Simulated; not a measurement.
# B2W: a trial structure relaxed, part 2 of 2

Where does B2W go from the start given, MgGa2 type (P6_3/mmc, No. 194)?

DFT r2SCAN, scalar-relativistic, plane waves, PAW.

## (4) The relaxation

input.yaml

```yaml
crystal:
  lattice:
    - [2.9983949034, 0.0, 0.0]
    - [-1.4991974517, 2.5966861569, 0.0]
    - [0.0, 0.0, 3.3758745579]
  atoms:
    - { symbol: B, position: [0.3333333333, 0.6666666667, 0.0] }
    - { symbol: B, position: [0.6666666667, 0.3333333333, 0.0] }
    - { symbol: W, position: [0.0, 0.0, 0.5] }
basis:
  ecutwfc: 500
kpoints:
  mp_grid: { grid: [18, 18, 14] }
hamiltonian:
  xc: r2scan
scf:
  occupations: { method: gaussian, width: 0.1 }
output:
  forces: true
  stress: true
  eigenvalues: true
relax:
  adjacent_minimum: "off"
  f_tol: 0.01
  max_steps: 80
  cell: { stress_tol: 0.05 }
```

Command:

```sh
dft run input.yaml --threads 1 --pin off --max-ram 2560MiB --backend cpu --events-out ev --progress --plain --runs-dir out
```

Output:

```text
Warning: RAYON_NUM_THREADS=1 ignored (pool sized by the plan → 1); use --threads N
Engine: dft, aarch64-unknown-linux-gnu
Pseudopotentials: kind: paw
Pseudopotential: B, paw, valence charge 3, recommended cutoff 500 eV (meta_gga), B.paw
Pseudopotential: W, paw, valence charge 14, recommended cutoff 500 eV (meta_gga), W.paw
Functional definition: r2SCAN
  parameter k0 = 0.174
  parameter k1 = 0.065
  parameter a1 = 4.9479
  exchange = r2scan_x(k0 = k0, k1 = k1, a1 = a1)
  correlation = r2scan_c
Crystal: 3 atoms, lattice volume = 26.284 Å³
Basis set: ecut = 500 eV, 685 PW (Γ), exchange–correlation on 96×96×100 points (64 copies of the dense FFT grid, shifted against one another)
Bands: 14, of which v1, the nominal top of the filled ones, is band 10 counted from 1 (9 counted from 0)
Symmetry: 24 space group operations
Space group: P6/mmm (ITA 191), of the structure as read, at distance tolerance 3.0e-5 Å
k-points: 296 of 4536
Non-local potential: B, projectors of the file, l = 0: 2, l = 1: 2, l = 2: 1
Non-local potential: W, projectors of the file, l = 0: 3, l = 1: 2, l = 2: 2, l = 3: 1
PAW form: soft (Blöchl's): semilocal exchange-correlation on the pseudo side does not see the compensation charge
PAW frozen core: B, regenerated for the run's functional (the file was generated under x = pbe(κ = 0.804, μ = 0.2195149727645171), c = pbe(β = 0.06672455060314922))
PAW frozen core: W, regenerated for the run's functional (the file was generated under x = pbe(κ = 0.804, μ = 0.2195149727645171), c = pbe(β = 0.06672455060314922))
PAW one-centre angular grid: B, 302 points (default); XC on 160 Gauss nodes
PAW one-centre angular grid: W, 590 points (default); XC on 160 Gauss nodes
Initial density: superposition of atomic densities (neutral atoms: chi_scale 0, normalization atom), corrected by the library's trained network
Initial wavefunctions: pseudopotential atomic-orbital guess
Functional: x = r2scan, c = r2scan; τ floored in thin density (d = 2e-4 eV/Å³)
SCF iter   1: F=—  HF=-10710.490999 eV  |F-HF|=—  |Δ(HF+E_count)|=         —  Δρ=1.11e-2  dr2=5.24e-2  dr2_τ=3.30e-1  ethr=1.77e-3  ⟨swp⟩=5.5  Hψ=23558  notcnv=0
preconditioner: auto → none  [metal: Δε(μ)=0.015 eV  Ē_g=10.055 eV  σ=0.100 eV  W_gap=0.08  n_scr=8 (ndim 8)  ℏωp=25.1 eV  f_vac=0.000  D(μ)=1.35/eV (n_scr^D=8)  sad-step TF]
SCF iter   2: F=—  HF=-10710.556717 eV  |F-HF|=—  |Δ(HF+E_count)|=   6.57e-2  Δρ=5.55e-3  dr2=8.39e-3  dr2_τ=6.67e-4  ethr=2.62e-4  ⟨swp⟩=2.0  Hψ=9432  notcnv=0  defer=40
SCF iter   3: F=—  HF=-10710.556952 eV  |F-HF|=—  |Δ(HF+E_count)|=   2.34e-4  Δρ=1.20e-3  dr2=1.99e-4  dr2_τ=7.93e-5  ethr=4.19e-5  ⟨swp⟩=2.1  Hψ=5774  notcnv=0  defer=40
SCF iter   4: F=—  HF=-10710.556992 eV  |F-HF|=—  |Δ(HF+E_count)|=   4.01e-5  Δρ=3.15e-4  dr2=1.18e-5  dr2_τ=3.23e-6  ethr=9.95e-7  ⟨swp⟩=2.2  Hψ=6572  notcnv=0  defer=40
SCF iter   5: F=—  HF=-10710.556997 eV  |F-HF|=—  |Δ(HF+E_count)|=   5.11e-6  Δρ=8.87e-5  dr2=1.36e-6  dr2_τ=1.08e-7  ethr=5.88e-8  ⟨swp⟩=2.3  Hψ=6503  notcnv=0  defer=40
SCF iter   6: F=-10710.556998 eV  HF=-10710.556998 eV  |F-HF|=8.98e-8  |Δ(HF+E_count)|=   6.96e-7  Δρ=2.51e-5  dr2=5.54e-8  dr2_τ=5.25e-9  ethr=5.00e-10  ⟨swp⟩=4.6  Hψ=19432  notcnv=0
SCF 1 converged in 6 iterations: F = -10710.556998 eV  dr2 = 5.54e-8
relax step   1: F+E_penalty+E_count = -10710.55699777 eV  Δ(F+E_penalty+E_count) = +0.000e0 eV  max|allowed force component| = 3.084e-16 eV/Å  Δτ_max = 0.0000 Å  P = -0.351 GPa  Ω = 26.284 Å³  (6 SCF iters, dr2 threshold 1.00e-7 eV, accepted)
Crystal: 3 atoms, lattice volume = 26.219 Å³
Basis set: ecut = 500 eV, 673 PW (Γ), exchange–correlation on 96×96×100 points (64 copies of the dense FFT grid, shifted against one another)
Initial density: handed on by an earlier stage of this run
Initial wavefunctions: those handed on with the density
iter 1 solved again at ethr=6.50e-7 eV; its pass at ethr=3.10e-3 eV (dr2=1.30e-4 eV) is discarded
SCF iter   1: F=—  HF=-10710.557516 eV  |F-HF|=—  |Δ(HF+E_count)|=         —  Δρ=9.53e-4  dr2=1.53e-4  dr2_τ=6.26e-4  ethr=6.50e-7  ⟨swp⟩=2.7  Hψ=26294  notcnv=0
preconditioner: auto → none  [metal: Δε(μ)=0.011 eV  Ē_g=10.143 eV  σ=0.100 eV  W_gap=0.06  n_scr=8 (ndim 8)  ℏωp=25.1 eV  f_vac=0.000  D(μ)=1.24/eV (n_scr^D=8)]
SCF iter   2: F=—  HF=-10710.557966 eV  |F-HF|=—  |Δ(HF+E_count)|=   4.50e-4  Δρ=5.17e-4  dr2=2.66e-5  dr2_τ=4.30e-6  ethr=6.50e-7  ⟨swp⟩=2.1  Hψ=6692  notcnv=0
SCF iter   3: F=—  HF=-10710.557973 eV  |F-HF|=—  |Δ(HF+E_count)|=   7.51e-6  Δρ=2.64e-4  dr2=6.34e-6  dr2_τ=4.48e-7  ethr=1.33e-7  ⟨swp⟩=2.4  Hψ=5991  notcnv=0
SCF iter   4: F=—  HF=-10710.557978 eV  |F-HF|=—  |Δ(HF+E_count)|=   5.13e-6  Δρ=1.04e-4  dr2=5.82e-6  dr2_τ=7.04e-7  ethr=3.17e-8  ⟨swp⟩=2.3  Hψ=6758  notcnv=0
SCF iter   5: F=-10710.557977 eV  HF=-10710.557977 eV  |F-HF|=4.99e-8  |Δ(HF+E_count)|=   1.44e-6  Δρ=2.19e-5  dr2=1.08e-7  dr2_τ=1.10e-8  ethr=1.50e-9  ⟨swp⟩=4.0  Hψ=18347  notcnv=0
SCF 2 converged in 5 iterations: F = -10710.557977 eV  dr2 = 1.08e-7
relax step   2: F+E_penalty+E_count = -10710.55797677 eV  Δ(F+E_penalty+E_count) = -9.790e-4 eV  max|allowed force component| = 5.674e-16 eV/Å  Δτ_max = 0.0000 Å  P = +0.294 GPa  Ω = 26.219 Å³  energy of the carried Pulay correction = +3.088e-5 eV  (5 SCF iters, dr2 threshold 3.00e-7 eV, accepted)
Crystal: 3 atoms, lattice volume = 26.282 Å³
iter 1 solved again at ethr=2.22e-6 eV; its pass at ethr=3.10e-3 eV (dr2=4.43e-4 eV) is discarded
SCF iter   1: F=—  HF=-10710.557591 eV  |F-HF|=—  |Δ(HF+E_count)|=         —  Δρ=1.41e-3  dr2=5.04e-4  dr2_τ=7.00e-4  ethr=2.22e-6  ⟨swp⟩=2.1  Hψ=26022  notcnv=0
preconditioner: auto → none  [metal: Δε(μ)=0.011 eV  Ē_g=10.123 eV  σ=0.100 eV  W_gap=0.06  n_scr=8 (ndim 8)  ℏωp=25.1 eV  f_vac=0.000  D(μ)=1.22/eV (n_scr^D=8)]
SCF iter   2: F=—  HF=-10710.558062 eV  |F-HF|=—  |Δ(HF+E_count)|=   4.71e-4  Δρ=7.02e-4  dr2=1.14e-4  dr2_τ=3.12e-5  ethr=2.22e-6  ⟨swp⟩=2.0  Hψ=6699  notcnv=0
SCF iter   3: F=—  HF=-10710.558051 eV  |F-HF|=—  |Δ(HF+E_count)|=   1.13e-5  Δρ=4.20e-4  dr2=2.09e-5  dr2_τ=1.97e-6  ethr=5.71e-7  ⟨swp⟩=2.2  Hψ=5874  notcnv=0
SCF iter   4: F=—  HF=-10710.558059 eV  |F-HF|=—  |Δ(HF+E_count)|=   7.65e-6  Δρ=1.49e-4  dr2=3.68e-6  dr2_τ=3.40e-7  ethr=1.05e-7  ⟨swp⟩=2.1  Hψ=5899  notcnv=0
SCF iter   5: F=—  HF=-10710.558060 eV  |F-HF|=—  |Δ(HF+E_count)|=   9.05e-7  Δρ=3.81e-5  dr2=3.20e-7  dr2_τ=1.29e-8  ethr=1.84e-8  ⟨swp⟩=2.8  Hψ=6645  notcnv=0
SCF iter   6: F=-10710.558060 eV  HF=-10710.558060 eV  |F-HF|=6.51e-9  |Δ(HF+E_count)|=   6.08e-8  Δρ=5.10e-6  dr2=2.18e-9  dr2_τ=4.81e-10  ethr=1.50e-9  ⟨swp⟩=5.4  Hψ=17074  notcnv=0
SCF 3 converged in 6 iterations: F = -10710.558060 eV  dr2 = 2.18e-9
relax step   3: F+E_penalty+E_count = -10710.55805970 eV  Δ(F+E_penalty+E_count) = -8.292e-5 eV  max|allowed force component| = 2.467e-16 eV/Å  Δτ_max = 0.0000 Å  P = -0.726 GPa  Ω = 26.282 Å³  energy of the carried Pulay correction = +6.107e-6 eV  (6 SCF iters, dr2 threshold 3.00e-7 eV, accepted)
Crystal: 3 atoms, lattice volume = 26.228 Å³
iter 1 solved again at ethr=4.16e-7 eV; its pass at ethr=3.10e-3 eV (dr2=8.33e-5 eV) is discarded
SCF iter   1: F=—  HF=-10710.558129 eV  |F-HF|=—  |Δ(HF+E_count)|=         —  Δρ=4.87e-4  dr2=8.76e-5  dr2_τ=1.10e-4  ethr=4.16e-7  ⟨swp⟩=2.0  Hψ=25301  notcnv=0
preconditioner: auto → none  [metal: Δε(μ)=0.011 eV  Ē_g=10.146 eV  σ=0.100 eV  W_gap=0.06  n_scr=8 (ndim 8)  ℏωp=25.1 eV  f_vac=0.000  D(μ)=1.21/eV (n_scr^D=8)]
SCF iter   2: F=—  HF=-10710.558240 eV  |F-HF|=—  |Δ(HF+E_count)|=   1.11e-4  Δρ=2.44e-4  dr2=2.15e-5  dr2_τ=6.38e-6  ethr=4.16e-7  ⟨swp⟩=2.0  Hψ=6723  notcnv=0
SCF iter   3: F=—  HF=-10710.558236 eV  |F-HF|=—  |Δ(HF+E_count)|=   4.49e-6  Δρ=1.17e-4  dr2=2.15e-6  dr2_τ=1.76e-7  ethr=1.07e-7  ⟨swp⟩=2.2  Hψ=5824  notcnv=0
SCF iter   4: F=-10710.558236 eV  HF=-10710.558236 eV  |F-HF|=1.11e-7  |Δ(HF+E_count)|=   4.38e-7  Δρ=3.26e-5  dr2=2.70e-7  dr2_τ=3.11e-8  ethr=1.50e-9  ⟨swp⟩=3.3  Hψ=18072  notcnv=0
SCF 4 converged in 4 iterations: F = -10710.558236 eV  dr2 = 2.70e-7
relax step   4: F+E_penalty+E_count = -10710.55823625 eV  Δ(F+E_penalty+E_count) = -1.766e-4 eV  max|allowed force component| = 4.194e-16 eV/Å  Δτ_max = 0.0000 Å  P = +0.021 GPa  Ω = 26.228 Å³  energy of the carried Pulay correction = +2.916e-5 eV  (4 SCF iters, dr2 threshold 3.00e-7 eV, accepted)
Initial wavefunctions: pseudopotential atomic-orbital guess (no wavefunctions were taken with the density)
iter 1 solved again at ethr=4.66e-9 eV; its pass at ethr=3.10e-3 eV (dr2=9.31e-7 eV) is discarded
SCF iter   1: F=—  HF=-10710.558210 eV  |F-HF|=—  |Δ(HF+E_count)|=         —  Δρ=4.42e-5  dr2=2.91e-7  dr2_τ=2.40e-7  ethr=4.66e-9  ⟨swp⟩=3.5  Hψ=36520  notcnv=0
preconditioner: auto → none  [metal: Δε(μ)=0.003 eV  Ē_g=10.145 eV  σ=0.100 eV  W_gap=0.02  n_scr=8 (ndim 8)  ℏωp=25.1 eV  f_vac=0.000  D(μ)=1.22/eV (n_scr^D=8)]
SCF iter   2: F=—  HF=-10710.558210 eV  |F-HF|=—  |Δ(HF+E_count)|=   2.80e-7  Δρ=2.45e-5  dr2=8.04e-8  dr2_τ=2.31e-8  ethr=1.45e-9  ⟨swp⟩=2.1  Hψ=5890  notcnv=0
SCF iter   3: F=—  HF=-10710.558210 eV  |F-HF|=—  |Δ(HF+E_count)|=   7.79e-8  Δρ=1.41e-5  dr2=1.70e-8  dr2_τ=5.65e-9  ethr=4.02e-10  ⟨swp⟩=2.1  Hψ=5748  notcnv=0
SCF iter   4: F=—  HF=-10710.558210 eV  |F-HF|=—  |Δ(HF+E_count)|=   4.18e-8  Δρ=6.76e-6  dr2=3.41e-9  dr2_τ=1.26e-9  ethr=8.50e-11  ⟨swp⟩=2.1  Hψ=5839  notcnv=0
SCF iter   5: F=—  HF=-10710.558210 eV  |F-HF|=—  |Δ(HF+E_count)|=   1.16e-8  Δρ=1.50e-6  dr2=1.88e-10  dr2_τ=3.09e-11  ethr=1.70e-11  ⟨swp⟩=2.1  Hψ=6539  notcnv=0
SCF iter   6: F=-10710.558210 eV  HF=-10710.558210 eV  |F-HF|=1.09e-11  |Δ(HF+E_count)|=  4.84e-10  Δρ=1.54e-7  dr2=2.56e-12  dr2_τ=4.28e-13  ethr=1.00e-12  ⟨swp⟩=6.9  Hψ=19831  notcnv=0
SCF 5 converged in 6 iterations: F = -10710.558210 eV  dr2 = 2.56e-12
relax step   5: F+E_penalty+E_count = -10710.55821011 eV  Δ(F+E_penalty+E_count) = +2.613e-5 eV  max|allowed force component| = 3.886e-16 eV/Å  Δτ_max = 0.0000 Å  P = +0.017 GPa  Ω = 26.228 Å³  stress off target by 3.01e-2 GPa  SCF on the basis re-selected at this cell (its energy is not comparable with the rows above)  (6 SCF iters)
basis re-selected at this cell: Δ(F+E_penalty+E_count) = +2.613e-5 eV, ΔP = -0.003 GPa vs the last step (what re-selecting the basis moved, of the pressure what is left beyond the Pulay correction that the steps carried, after the strain that the cell walked since its last selection, with what the two solves' SCF thresholds leave and, on support functions, any second-order correction that the steps lacked; it is no measure of the basis error at this ecutwfc). This SCF's stress stands 3.01e-2 GPa from its target on what of the cell is left free (relax.cell.stress_tol is 5.00e-2 GPa) and its largest allowed force component is 3.89e-16 eV/Å (relax.f_tol is 1.00e-2 eV/Å): within both
SCF converged after 6 iterations
Free energy (F): -10710.558210 eV
Harris-Foulkes:  -10710.558210 eV  (|F-HF|=1.09e-11)
Internal energy: -10710.552132 eV  (E = F + TS)
E sigma→0 (E₀):  -10710.555171 eV
Entropy (-TS):   -0.006078 eV (-2.026 meV/atom)
Fermi energy:    20.705140 eV
--- Per-component energies (eV) ---
  E_band       = -67.525626
  E_kinetic    = 556.983194
  E_local      = -691.101963  (includes V_loc(G=0)·N_el)
  E_nonlocal   = 23.014475
  E_hartree    = 256.111011
  E_xc         = -314.399593
  E_vxc        = -346.442601  (∫ρ·V_xc dr)
  E_paw        = -8753.928336  (= ΣΔE_a)
  E_vpaw       = -139.803840  (= ΣTr[D̂ρ^β])
  E_aug_tail   = -0.000052  (compensation charges beyond the density's cutoff)
  E_vtau       = 17.603155  (kinetic-family band-sum trace: ∫τ·v_τ [+ j·A + Jᵃ·Aᵃ] dr)
  E_ewald      = -1786.606035
  E_core_change = -0.624833  (= ΣΔE_core)
  E_smearing   = -0.006078  (= −TS)
  E_closure    = 0.000000  (closes the sum)
  Σ components = -10710.558210   (vs F -10710.558210, Δ=0.00e0)
--- Forces (eV/Å), atoms counted from 1 ---
  atom   1  B     -0.00000000    -0.00000000     0.00000000
  atom   2  B      0.00000000     0.00000000    -0.00000000
  atom   3  W      0.00000000    -0.00000000     0.00000000
  max |Σ_I F_I| component: 5.26e-31 eV/Å
--- Stress (GPa, compression-positive) ---
        0.011121       0.000000       0.000000
       -0.000000       0.011121      -0.000000
        0.000000      -0.000000       0.030134
  P = ⅓ Tr σ = 0.0175 GPa (0.175 kbar)
--- Band table (eV; the first three rows and the last of 296) ---
  k-point 0: bands = ["-56.2879", "-20.0390", "-19.6597", "-19.6597", "3.8253", "14.7318", "15.5938", "15.5938", "15.9967", "21.2569", "21.2569", "23.2475", "23.2475", "25.1200"]
  k-point 1: bands = ["-56.2876", "-20.0484", "-19.6590", "-19.6590", "3.9114", "14.2471", "15.6548", "15.6548", "16.4146", "20.9647", "20.9647", "23.0641", "23.0641", "25.5515"]
  k-point 2: bands = ["-56.2869", "-20.0746", "-19.6570", "-19.6570", "4.1642", "13.3657", "15.8371", "15.8371", "17.1149", "20.3410", "20.3410", "22.5587", "22.5587", "25.8409"]
  k-point 295: bands = ["-56.2365", "-20.0851", "-20.0695", "-20.0695", "9.0931", "9.0931", "12.9705", "14.9483", "14.9483", "21.9063", "24.1980", "25.0470", "25.0470", "25.4894"]
--- Relaxed structure (4 steps of the walk, 4 accepted, 1 SCFs on fresh bases) ---
  F+E_penalty+E_count = -10710.55821011 eV   max|allowed force component| = 3.886e-16 eV/Å   (the final SCF, on the basis selected at the relaxed cell)
  cell:  # Å, volume = 26.2277 Å³
    - [3.0072945338587354, 1.0358491479585934e-33, 7.768868609689452e-34]
    - [-1.5036472669293677, 2.604393462983747, -2.4401605196673026e-19]
    - [8.74692184591532e-34, -3.172380225316122e-19, 3.3487099616807834]
  atoms:
    - { symbol: B, position: [0.3333333333333333, 0.6666666666666666, 4.634268928681786e-34] }
    - { symbol: B, position: [0.6666666666666666, 0.3333333333333333, -4.724546894824938e-34] }
    - { symbol: W, position: [3.009265538105056e-35, -3.611118645726067e-35, 0.5] }
```

Run time: 63 s. Hardware: 1 thread of an Arm CPU, shared host; peak memory 0.48 GiB.

Step by step:

```csv
step,energy from step 1 (eV/cell),largest force component (eV/Å),pressure (GPa),volume (Å³)
1,0.0000,0.0000,-0.35,26.28
2,-0.0010,0.0000,0.29,26.22
3,-0.0011,0.0000,-0.73,26.28
4,-0.0012,0.0000,0.02,26.23
5,-0.0012,0.0000,0.02,26.23
```

Step 1 is the start. Step 5 repeats the geometry before it on a plane-wave basis chosen anew for that cell, so its energy need not be comparable with the rows above.

|  | before | after | change |
| --- | --- | --- | --- |
| a (Å) | 2.998 | 3.007 | +0.3 % |
| b (Å) | 2.998 | 3.007 | +0.3 % |
| c (Å) | 3.376 | 3.349 | -0.8 % |
| volume (Å³/atom) | 8.76 | 8.74 | -0.2 % |
| shortest distance (Å) | 1.731 | 1.736 | +0.3 % |
| space group (0.01 Å) | P6/mmm | P6/mmm | same |

The run keeps the 24 symmetry operations of the start, so it could not have lowered the symmetry.

## (5) Variant: basis.precision f64, hubbard.sites [{species: W, l: d, u_eff: 5.0}], hubbard.double_counting fll, eigensolver.kind davidson

input.yaml

```yaml
crystal:
  lattice:
    - [3.0072945339, 0.0, 0.0]
    - [-1.5036472669, 2.604393463, 0.0]
    - [0.0, 0.0, 3.3487099617]
  atoms:
    - { symbol: B, position: [0.3333333333, 0.6666666667, 0.0] }
    - { symbol: B, position: [0.6666666667, 0.3333333333, 0.0] }
    - { symbol: W, position: [0.0, 0.0, 0.5] }
basis:
  ecutwfc: 500
  precision: f64
kpoints:
  mp_grid: { grid: [18, 18, 14] }
hamiltonian:
  xc: r2scan
  hubbard: { sites: [{ species: W, l: d, u_eff: 5.0 }], double_counting: fll }
scf:
  occupations: { method: gaussian, width: 0.1 }
  eigensolver: { kind: davidson }
output:
  forces: true
  eigenvalues: true
  stress: true
```

Command:

```sh
dft run input.yaml --threads 1 --pin off --max-ram 2560MiB --backend cpu --events-out ev --progress --plain --runs-dir out
```

Output (excerpt; [...] marks lines left out):

```text
Warning: RAYON_NUM_THREADS=1 ignored (pool sized by the plan → 1); use --threads N
B: projections on atomic orbitals take those of the free atom [He] 2s2 2p1, of charge +0.00 (hamiltonian.pseudopotentials.projection_atoms); the dataset's partial waves leave at most 3.0e-9 of an orbital's norm unspanned inside its sphere
[...]
  atom   3  W     -0.00000000     0.00000000     0.00000000
[...]
--- Stress (GPa, compression-positive) ---
       -4.046739      -0.000000      -0.000000
        0.000000      -4.046739      -0.000000
       -0.000000      -0.000000      19.492944
  P = ⅓ Tr σ = 3.7998 GPa (37.998 kbar)
--- Band table (eV; the first three rows and the last of 296) ---
  k-point 0: bands = ["-56.3779", "-19.9896", "-19.8009", "-19.8009", "3.8595", "13.8222", "15.5920", "15.5920", "16.0001", "21.8970", "21.8970", "23.2184", "23.2184", "25.2249"]
[...]
Occupation matrices written to <dir>
```

Run time: 26 s. Hardware: 1 thread of an Arm CPU, shared host; peak memory 0.52 GiB.

```tsv
run	ending	energy change	pressure (GPa)	gap (eV)	force (eV/Å)	cycles	time
step 4	converged	0	0.0	0.00	0.00	-	63 s
variant	converged	+2.05 eV/atom (U changed: no physical gain or loss)	3.8	0.00	0.00	11	26 s
```

Changing the arithmetic precision, Hubbard U and solver moves the energy by +2.05 eV/atom, and the pressure goes from 0.0 to 3.8 GPa. The U term adds an energy of its own, so the shift says nothing about which run is better.

## (6) Results

What follows sums up all 2 parts. Changes of volume or cell count from the first structure of part 1.

Formation energies count from the elements, computed with the same settings in runs not shown here.

| quantity | value |
| --- | --- |
| cell | a = 3.007 Å, b = 3.007 Å, c = 3.349 Å, α = 90.00°, β = 90.00°, γ = 120.00° |
| space group | P6/mmm (No. 191) |
| volume | 8.74 Å³/atom |
| gap on the mesh | none (metal) |
| formation energy from the elements | -0.049 eV/atom |

The structure ended in another space group than at the start: P6_3/mmc to P6/mmm. With -0.05 eV/atom it lies under the elements, which doesn't yet make it stable against other compounds of them. Spin-orbit coupling is left out for W.
